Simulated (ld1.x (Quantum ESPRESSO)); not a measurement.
# A TM potential for Os, from input to tests, part 2 of 2

Do these settings give a usable potential? It is generated, then checked for transferability, scattering, ghosts and hardness.

ld1.x (Quantum ESPRESSO) 7.5; PBEsol, scalar-relativistic. Earlier steps stand in the parts before.

### Step 3. Testing the new file in other configurations

The input, Os.test.in:

```
 &input
   title='Os', zed=76., rel=1, dft='PBESOL', iswitch=2,
   config='[Xe] 4f14 5d6 6s2 6p0'
 /
 &test
   file_pseudo='Os.UPF', nconf=8,
   configts(1)='5s2 5p6 5d6 6s2 6p0',
   configts(2)='5s2 5p6 5d6 6s1 6p0',
   configts(3)='5s2 5p6 5d6 6s0 6p0',
   configts(4)='5s2 5p6 5d5 6s0 6p0',
   configts(5)='5s2 5p6 5d6 6s0 6p1',
   configts(6)='5s2 5p5 5d6 6s2 6p0',
   configts(7)='5s2 5p6 5d6 6s1.5 6p0',
   configts(8)='5s2 5p6 5d7 6s0 6p0'
 /
```

On the command line:

```console
ld1.x < Os.test.in > Os.test.out
```

Os.test.out, the pseudopotential blocks:

```text
     ---------------------- Testing the pseudopotential ----------------------

     Os
     scalar relativistic calculation

     atomic number is 76.00   valence charge is 16.00
     dft =PBESOL   lsd =0 sic =0 latt =0  beta=0.20 tr2=1.0E-14
     mesh =1275 r(mesh) =  98.91557 xmin = -7.00 dx = 0.01250

     n l     nl             e AE (Ry)        e PS (Ry)    De AE-PS (Ry)
     1 0     5S   1( 2.00)       -6.73233       -6.73234        0.00001
     2 1     5P   1( 6.00)       -3.73822       -3.73829        0.00007
     3 2     5D   1( 6.00)       -0.46198       -0.46198        0.00000
     2 0     6S   1( 2.00)       -0.45476       -0.52177        0.06701  !
     3 1     6P   1( 0.00)       -0.09062       -0.09274        0.00212

     eps = 2.0E-16  iter = 14

     Etot =  -34497.821361 Ry,  -17248.910680 Ha, -469366.770844 eV
     Etotps =  -251.972202 Ry,    -125.986101 Ha,   -3428.256461 eV

     Ekin =      56.065645 Ry,      28.032822 Ha,     762.811956 eV
     Encl =    -371.650200 Ry,    -185.825100 Ha,   -5056.558577 eV
     Ehrt =     150.222196 Ry,      75.111098 Ha,    2043.877104 eV
     Ecxc =     -91.061953 Ry,     -45.530977 Ha,   -1238.960993 eV
     (Ecc =     -65.937485 Ry,     -32.968743 Ha,    -897.125192 eV)
     Epseu=       4.452111 Ry,       2.226055 Ha,      60.574050 eV

     ---------------------- End of pseudopotential test ----------------------

     ---------------------- Testing the pseudopotential ----------------------

     Os
     scalar relativistic calculation

     atomic number is 76.00   valence charge is 16.00
     dft =PBESOL   lsd =0 sic =0 latt =0  beta=0.20 tr2=1.0E-14
     mesh =1275 r(mesh) =  98.91557 xmin = -7.00 dx = 0.01250

     n l     nl             e AE (Ry)        e PS (Ry)    De AE-PS (Ry)
     1 0     5S   1( 2.00)       -7.32502       -7.37726        0.05224  !
     2 1     5P   1( 6.00)       -4.33293       -4.37933        0.04640  !
     3 2     5D   1( 6.00)       -1.04243       -1.08142        0.03899  !
     2 0     6S   1( 1.00)       -0.96931       -1.08586        0.11655  !
     3 1     6P   1( 0.00)       -0.51879       -0.55417        0.03539  !

     eps = 8.8E-15  iter = 18

     Etot =  -34497.114030 Ry,  -17248.557015 Ha, -469357.147125 eV
     Etotps =  -251.173666 Ry,    -125.586833 Ha,   -3417.391814 eV
     dEtot_ae =       0.707330 Ry
     dEtot_ps =       0.798537 Ry,   Delta E=      -0.091207 Ry

     Ekin =      56.120673 Ry,      28.060337 Ha,     763.560656 eV
     Encl =    -361.812952 Ry,    -180.906476 Ha,   -4922.715994 eV
     Ehrt =     140.436590 Ry,      70.218295 Ha,    1910.737143 eV
     Ecxc =     -90.466115 Ry,     -45.233057 Ha,   -1230.854197 eV
     (Ecc =     -65.937485 Ry,     -32.968743 Ha,    -897.125192 eV)
     Epseu=       4.548139 Ry,       2.274069 Ha,      61.880578 eV

     ---------------------- End of pseudopotential test ----------------------

     ---------------------- Testing the pseudopotential ----------------------

     Os
     scalar relativistic calculation

     atomic number is 76.00   valence charge is 16.00
     dft =PBESOL   lsd =0 sic =0 latt =0  beta=0.20 tr2=1.0E-14
     mesh =1275 r(mesh) =  98.91557 xmin = -7.00 dx = 0.01250

     n l     nl             e AE (Ry)        e PS (Ry)    De AE-PS (Ry)
     1 0     5S   1( 2.00)       -7.99351       -8.10751        0.11400  !
     2 1     5P   1( 6.00)       -5.00198       -5.10157        0.09958  !
     3 2     5D   1( 6.00)       -1.68717       -1.77104        0.08386  !
     2 0     6S   1( 0.00)       -1.52758       -1.70574        0.17817  !
     3 1     6P   1( 0.00)       -1.00186       -1.08354        0.08168  !

     eps = 4.4E-15  iter = 22

     Etot =  -34495.868979 Ry,  -17247.934490 Ha, -469340.207344 eV
     Etotps =  -249.781970 Ry,    -124.890985 Ha,   -3398.456836 eV
     dEtot_ae =       1.952381 Ry
     dEtot_ps =       2.190232 Ry,   Delta E=      -0.237851 Ry

     Ekin =      55.959462 Ry,      27.979731 Ha,     761.367273 eV
     Encl =    -350.726381 Ry,    -175.363191 Ha,   -4771.875516 eV
     Ehrt =     130.103102 Ry,      65.051551 Ha,    1770.142876 eV
     Ecxc =     -89.779119 Ry,     -44.889559 Ha,   -1221.507141 eV
     (Ecc =     -65.937485 Ry,     -32.968743 Ha,    -897.125192 eV)
     Epseu=       4.660966 Ry,       2.330483 Ha,      63.415671 eV

     ---------------------- End of pseudopotential test ----------------------

     ---------------------- Testing the pseudopotential ----------------------

     Os
     scalar relativistic calculation

     atomic number is 76.00   valence charge is 16.00
     dft =PBESOL   lsd =0 sic =0 latt =0  beta=0.20 tr2=1.0E-14
     mesh =1275 r(mesh) =  98.91557 xmin = -7.00 dx = 0.01250

     n l     nl             e AE (Ry)        e PS (Ry)    De AE-PS (Ry)
     1 0     5S   1( 2.00)       -8.98740       -9.11448        0.12708  !
     2 1     5P   1( 6.00)       -5.97622       -6.08825        0.11202  !
     3 2     5D   1( 5.00)       -2.57362       -2.67127        0.09766  !
     2 0     6S   1( 0.00)       -2.23323       -2.46105        0.22782  !
     3 1     6P   1( 0.00)       -1.61084       -1.72013        0.10929  !

     eps = 9.3E-15  iter = 26

     Etot =  -34493.746456 Ry,  -17246.873228 Ha, -469311.328938 eV
     Etotps =  -247.568004 Ry,    -123.784002 Ha,   -3368.334289 eV
     dEtot_ae =       4.074905 Ry
     dEtot_ps =       4.404198 Ry,   Delta E=      -0.329293 Ry

     Ekin =      53.857628 Ry,      26.928814 Ha,     732.770355 eV
     Encl =    -334.120990 Ry,    -167.060495 Ha,   -4545.947656 eV
     Ehrt =     116.974423 Ry,      58.487211 Ha,    1591.518101 eV
     Ecxc =     -88.781263 Ry,     -44.390631 Ha,   -1207.930614 eV
     (Ecc =     -65.937485 Ry,     -32.968743 Ha,    -897.125192 eV)
     Epseu=       4.502198 Ry,       2.251099 Ha,      61.255524 eV

     ---------------------- End of pseudopotential test ----------------------

     ---------------------- Testing the pseudopotential ----------------------

     Os
     scalar relativistic calculation

     atomic number is 76.00   valence charge is 16.00
     dft =PBESOL   lsd =0 sic =0 latt =0  beta=0.20 tr2=1.0E-14
     mesh =1275 r(mesh) =  98.91557 xmin = -7.00 dx = 0.01250

     n l     nl             e AE (Ry)        e PS (Ry)    De AE-PS (Ry)
     1 0     5S   1( 2.00)       -7.44302       -7.52695        0.08393  !
     2 1     5P   1( 6.00)       -4.45056       -4.52198        0.07143  !
     3 2     5D   1( 6.00)       -1.14708       -1.20321        0.05613  !
     2 0     6S   1( 0.00)       -1.04423       -1.17622        0.13199  !
     3 1     6P   1( 1.00)       -0.58084       -0.61768        0.03685  !

     eps = 5.2E-15  iter = 20

     Etot =  -34496.657122 Ry,  -17248.328561 Ha, -469350.930565 eV
     Etotps =  -250.628538 Ry,    -125.314269 Ha,   -3409.974976 eV
     dEtot_ae =       1.164239 Ry
     dEtot_ps =       1.343664 Ry,   Delta E=      -0.179425 Ry

     Ekin =      56.417619 Ry,      28.208810 Ha,     767.600813 eV
     Encl =    -359.887639 Ry,    -179.943820 Ha,   -4896.520780 eV
     Ehrt =     138.436687 Ry,      69.218344 Ha,    1883.527085 eV
     Ecxc =     -90.223865 Ry,     -45.111933 Ha,   -1227.558224 eV
     (Ecc =     -65.937485 Ry,     -32.968743 Ha,    -897.125192 eV)
     Epseu=       4.628660 Ry,       2.314330 Ha,      62.976130 eV

     ---------------------- End of pseudopotential test ----------------------

     ---------------------- Testing the pseudopotential ----------------------

     Os
     scalar relativistic calculation

     atomic number is 76.00   valence charge is 16.00
     dft =PBESOL   lsd =0 sic =0 latt =0  beta=0.20 tr2=1.0E-14
     mesh =1275 r(mesh) =  98.91557 xmin = -7.00 dx = 0.01250

     n l     nl             e AE (Ry)        e PS (Ry)    De AE-PS (Ry)
     1 0     5S   1( 2.00)       -7.70031       -7.70835        0.00805  !
     2 1     5P   1( 5.00)       -4.66808       -4.67413        0.00606  !
     3 2     5D   1( 6.00)       -1.26744       -1.27461        0.00717  !
     2 0     6S   1( 2.00)       -1.06521       -1.17694        0.11173  !
     3 1     6P   1( 0.00)       -0.57231       -0.59313        0.02082  !

     eps = 6.0E-15  iter = 19

     Etot =  -34493.635639 Ry,  -17246.817819 Ha, -469309.821196 eV
     Etotps =  -247.778184 Ry,    -123.889092 Ha,   -3371.193931 eV
     dEtot_ae =       4.185722 Ry
     dEtot_ps =       4.194019 Ry,   Delta E=      -0.008297 Ry

     Ekin =      56.077441 Ry,      28.038720 Ha,     762.972452 eV
     Encl =    -354.966032 Ry,    -177.483016 Ha,   -4829.558900 eV
     Ehrt =     136.710798 Ry,      68.355399 Ha,    1860.045164 eV
     Ecxc =     -89.965452 Ry,     -44.982726 Ha,   -1224.042336 eV
     (Ecc =     -65.937485 Ry,     -32.968743 Ha,    -897.125192 eV)
     Epseu=       4.365062 Ry,       2.182531 Ha,      59.389689 eV

     ---------------------- End of pseudopotential test ----------------------

     ---------------------- Testing the pseudopotential ----------------------

     Os
     scalar relativistic calculation

     atomic number is 76.00   valence charge is 16.00
     dft =PBESOL   lsd =0 sic =0 latt =0  beta=0.20 tr2=1.0E-14
     mesh =1275 r(mesh) =  98.91557 xmin = -7.00 dx = 0.01250

     n l     nl             e AE (Ry)        e PS (Ry)    De AE-PS (Ry)
     1 0     5S   1( 2.00)       -7.01808       -7.04310        0.02503  !
     2 1     5P   1( 6.00)       -4.02511       -4.04758        0.02247  !
     3 2     5D   1( 6.00)       -0.74297       -0.76189        0.01891  !
     2 0     6S   1( 1.50)       -0.70537       -0.79590        0.09052  !
     3 1     6P   1( 0.00)       -0.29555       -0.31271        0.01716  !

     eps = 7.1E-15  iter = 17

     Etot =  -34497.532054 Ry,  -17248.766027 Ha, -469362.834633 eV
     Etotps =  -251.643497 Ry,    -125.821749 Ha,   -3423.784197 eV
     dEtot_ae =       0.289306 Ry
     dEtot_ps =       0.328705 Ry,   Delta E=      -0.039399 Ry

     Ekin =      56.119047 Ry,      28.059524 Ha,     763.538536 eV
     Encl =    -366.904837 Ry,    -183.452419 Ha,   -4991.994620 eV
     Ehrt =     145.421502 Ry,      72.710751 Ha,    1978.560330 eV
     Ecxc =     -90.777164 Ry,     -45.388582 Ha,   -1235.086242 eV
     (Ecc =     -65.937485 Ry,     -32.968743 Ha,    -897.125192 eV)
     Epseu=       4.497955 Ry,       2.248978 Ha,      61.197799 eV

     ---------------------- End of pseudopotential test ----------------------

     ---------------------- Testing the pseudopotential ----------------------

     Os
     scalar relativistic calculation

     atomic number is 76.00   valence charge is 16.00
     dft =PBESOL   lsd =0 sic =0 latt =0  beta=0.20 tr2=1.0E-14
     mesh =1275 r(mesh) =  98.91557 xmin = -7.00 dx = 0.01250

     n l     nl             e AE (Ry)        e PS (Ry)    De AE-PS (Ry)
     1 0     5S   1( 2.00)       -7.12088       -7.21587        0.09500  !
     2 1     5P   1( 6.00)       -4.14170       -4.22309        0.08139  !
     3 2     5D   1( 7.00)       -0.90210       -0.96701        0.06491  !
     2 0     6S   1( 0.00)       -0.89438       -1.02482        0.13044  !
     3 1     6P   1( 0.00)       -0.47209       -0.52299        0.05090  !

     eps = 5.5E-15  iter = 21

     Etot =  -34497.153992 Ry,  -17248.576996 Ha, -469357.690832 eV
     Etotps =  -251.142035 Ry,    -125.571017 Ha,   -3416.961456 eV
     dEtot_ae =       0.667369 Ry
     dEtot_ps =       0.830168 Ry,   Delta E=      -0.162799 Ry

     Ekin =      57.437228 Ry,      28.718614 Ha,     781.473292 eV
     Encl =    -365.280689 Ry,    -182.640344 Ha,   -4969.896954 eV
     Ehrt =     142.583517 Ry,      71.291758 Ha,    1939.947572 eV
     Ecxc =     -90.636897 Ry,     -45.318449 Ha,   -1233.177810 eV
     (Ecc =     -65.937485 Ry,     -32.968743 Ha,    -897.125192 eV)
     Epseu=       4.754807 Ry,       2.377403 Ha,      64.692444 eV

     ---------------------- End of pseudopotential test ----------------------
```

The tests as a table, with energies relative to 5s2 5p6 5d6 6s2 6p0.

| valence configuration | charge | ΔE all-electron (eV) | error AE − PS (meV) |
| --- | --- | --- | --- |
| 5s2 5p6 5d6 6s1 6p0 | +1 | 9.624 | -1241 |
| 5s2 5p6 5d6 6s0 6p0 | +2 | 26.563 | -3236 |
| 5s2 5p6 5d5 6s0 6p0 | +3 | 55.442 | -4480 |
| 5s2 5p6 5d6 6s0 6p1 | +1 | 15.840 | -2441 |
| 5s2 5p5 5d6 6s2 6p0 | +1 | 56.950 | -113 |
| 5s2 5p6 5d6 6s1.5 6p0 | +0.5 | 3.936 | -536 |
| 5s2 5p6 5d7 6s0 6p0 | +1 | 9.080 | -2215 |

### Step 4. Does it scatter like the atom?

Taken from the files of the generation run. The phase is arctan(r·u′/u) with u = r·R, unwrapped, with energies in Ry. A pole is an energy at which the radial function vanishes at the test radius. The pseudo phase is shifted by a multiple of π to meet the all-electron one at the reference energy. Levels narrower than the energy grid can be missing from the poles. The last column is the largest difference on the grid between −1 and +1 Ry.

| channel | radius (bohr) | reference (Ry) | poles AE | poles PS | window around the reference with phases within 0.05 rad (Ry) | largest difference near zero (rad) |
| --- | --- | --- | --- | --- | --- | --- |
| s | 2.04 | -6.73 | -6.57 | -6.57, 4.09 | below -1.5 | 0.568 |
| p | 2.04 | -3.74 | -3.30 | -3.30 | below 1.5 | 0.019 |
| d | 2.04 | -0.46 | 1.05 | 1.05 | the whole range | 0.001 |

Phases (rad) along the scan:

```csv
E (Ry),s AE,s PS,p AE,p PS
-9.00,1.369,1.369,1.385,1.385
-8.52,1.355,1.354,1.378,1.378
-8.04,1.333,1.332,1.369,1.369
-7.56,1.288,1.287,1.359,1.359
-7.08,1.072,1.069,1.346,1.346
-6.60,-1.551,-1.551,1.330,1.330
-6.12,-1.702,-1.703,1.309,1.308
-5.64,-1.745,-1.746,1.277,1.277
-5.16,-1.771,-1.773,1.224,1.223
-4.68,-1.793,-1.796,1.101,1.101
-4.20,-1.815,-1.819,0.502,0.499
-3.72,-1.839,-1.845,-1.304,-1.304
-3.24,-1.866,-1.875,-1.589,-1.590
-2.76,-1.900,-1.912,-1.680,-1.681
-2.28,-1.942,-1.962,-1.733,-1.734
-1.80,-1.998,-2.031,-1.773,-1.774
-1.32,-2.078,-2.138,-1.810,-1.812
-0.84,-2.200,-2.317,-1.849,-1.852
-0.36,-2.402,-2.655,-1.894,-1.899
0.12,-2.755,-3.248,-1.951,-1.960
0.60,-3.298,-3.852,-2.028,-2.043
1.08,-3.815,-4.203,-2.142,-2.169
1.56,-4.136,-4.389,-2.324,-2.378
2.04,-4.320,-4.500,-2.641,-2.752
2.52,-4.433,-4.574,-3.152,-3.323
3.00,-4.508,-4.627,-3.698,-3.844
3.48,-4.562,-4.669,-4.058,-4.153
3.96,-4.603,-4.704,-4.264,-4.328
4.44,-4.636,-4.735,-4.388,-4.436
4.92,-4.662,-4.764,-4.470,-4.508
```

### Step 5. Plane-wave convergence, by spherical Bessel functions

This step uses the generator's waves and projectors in a separate script. Basis: spherical Bessel functions vanishing at 20 bohr, q² up to the cutoff; potential fixed at the reference.

All-electron valence levels (Ry): 5p -3.7382, 6p -0.0906, 5d -0.4620, 5s -6.7323, 6s -0.4548. The lowest levels of each channel (Ry) by cutoff; the last column sums, over occupied levels, occupation times the distance from the level at 400 Ry. A positive value at high cutoff is not a bound level.

```csv
cutoff (Ry),p #1,p #2,d #1,s #1,s #2,f #1,Σ f·Δε (mRy)
8,-2.7720,-0.0400,-0.0498,-6.2874,-0.4384,0.1130,9326.8
15,-3.5182,-0.0801,-0.2898,-6.3358,-0.4887,0.1130,3212.4
25,-3.5601,-0.0853,-0.4387,-6.5686,-0.4963,0.1130,1587.1
35,-3.6237,-0.0871,-0.4607,-6.6967,-0.5130,0.1130,783.8
50,-3.7087,-0.0910,-0.4619,-6.7113,-0.5202,0.1130,223.2
70,-3.7322,-0.0924,-0.4620,-6.7250,-0.5205,0.1130,53.9
100,-3.7346,-0.0925,-0.4620,-6.7315,-0.5216,0.1130,23.9
120,-3.7372,-0.0927,-0.4620,-6.7317,-0.5217,0.1130,8.1
180,-3.7381,-0.0927,-0.4620,-6.7323,-0.5218,0.1130,1.0
200,-3.7382,-0.0927,-0.4620,-6.7323,-0.5218,0.1130,0.6
260,-3.7383,-0.0927,-0.4620,-6.7323,-0.5218,0.1130,0.0
400,-3.7383,-0.0927,-0.4620,-6.7323,-0.5218,0.1130,0.0
```

The sum stays within 10 mRy from 120 Ry and within 1 mRy from 200 Ry. The sum leaves out empty levels, which can need more. Ghost test: no level below the all-electron spectrum of its channel (p, d, s, f tested).

### Step 6. Summary of results

This closing draws on all 2 parts.

| quantity | value |
| --- | --- |
| cutoffs for 10 and 1 mRy, occupied levels | 120 Ry and 200 Ry |
| bound ghosts | none found |
| largest miss of a reference level | 912 meV (6s) |
| largest test error (AE − PS) | -4480 meV, for 5s2 5p6 5d5 6s0 6p0 |
| largest phase difference near zero energy, channels read | 0.568 rad |

Already in the reference configuration the 6s level is off by 912 meV; it has no partial wave or projector of its own. By total energies transferability is poor: the largest error is 4480 meV on 55.4 eV, for 5s2 5p6 5d5 6s0 6p0. That test lies far up in energy; among those under 40 eV, nearer to bonding, the largest error is 3236 meV. The potential is hard: the looser tolerance needs 120 Ry. The slowest occupied level is 5p: taken alone it needs 140 Ry to come within 1 mRy, against 100 Ry for 5s. No bound ghost shows below the valence levels. Near zero energy the largest phase difference among the channels read is 0.57 rad, in the s channel. These are tests on the free atom; a crystal test is still owed.

The calculation behind this took 2 s on one thread of Arm Neoverse V1. The machine was shared with other jobs.
